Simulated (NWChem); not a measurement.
A series in which one site is exchanged, each optimised at PBE0/def2-SVP with NWChem, gas phase unless a solvent is named. This build's default masses of Se (78.918 u) and Br (79.917 u) are each other's, which moves their modes by up to 0.6 %. For some, no frequency run checked for a minimum. def2 effective core potentials on Zr; no spin-orbit coupling.

A: [F][Ti]([F])([F])[Br] (TiBrF3; site = Ti)
B: FC(F)(F)Br (CBrF3; site = C)
C: F[Si](F)(F)Br (SiBrF$_{3}$; site = Si)
D: [F][Zr]([Br])([F])[F] (ZrBrF3; site = Zr)

| quantity | A | B | C | D |
|---|---|---|---|---|
| dipole (D), PBE0/def2-SVP | 0.11 | ? | 0.94 | 0.11 |
| orbital gap (eV), PBE0/def2-SVP | 5.98 | ? | 9.55 | 7.37 |
| static polarisability, PBE/def2-SVPD (bohr³) | 58.4 | ? | 45.3 | 62.0 |
| lowest singlet excitation, PBE/def2-SVPD, TDA (eV) | 3.82 | ? | 6.90 | 5.15 |

Task: Some entries are withheld; supply them.

Result: 
- dipole (D), PBE0/def2-SVP, B: 0.30
- orbital gap (eV), PBE0/def2-SVP, B: 8.52
- static polarisability, PBE/def2-SVPD (bohr³), B: 40.1
- lowest singlet excitation, PBE/def2-SVPD, TDA (eV), B: 6.15
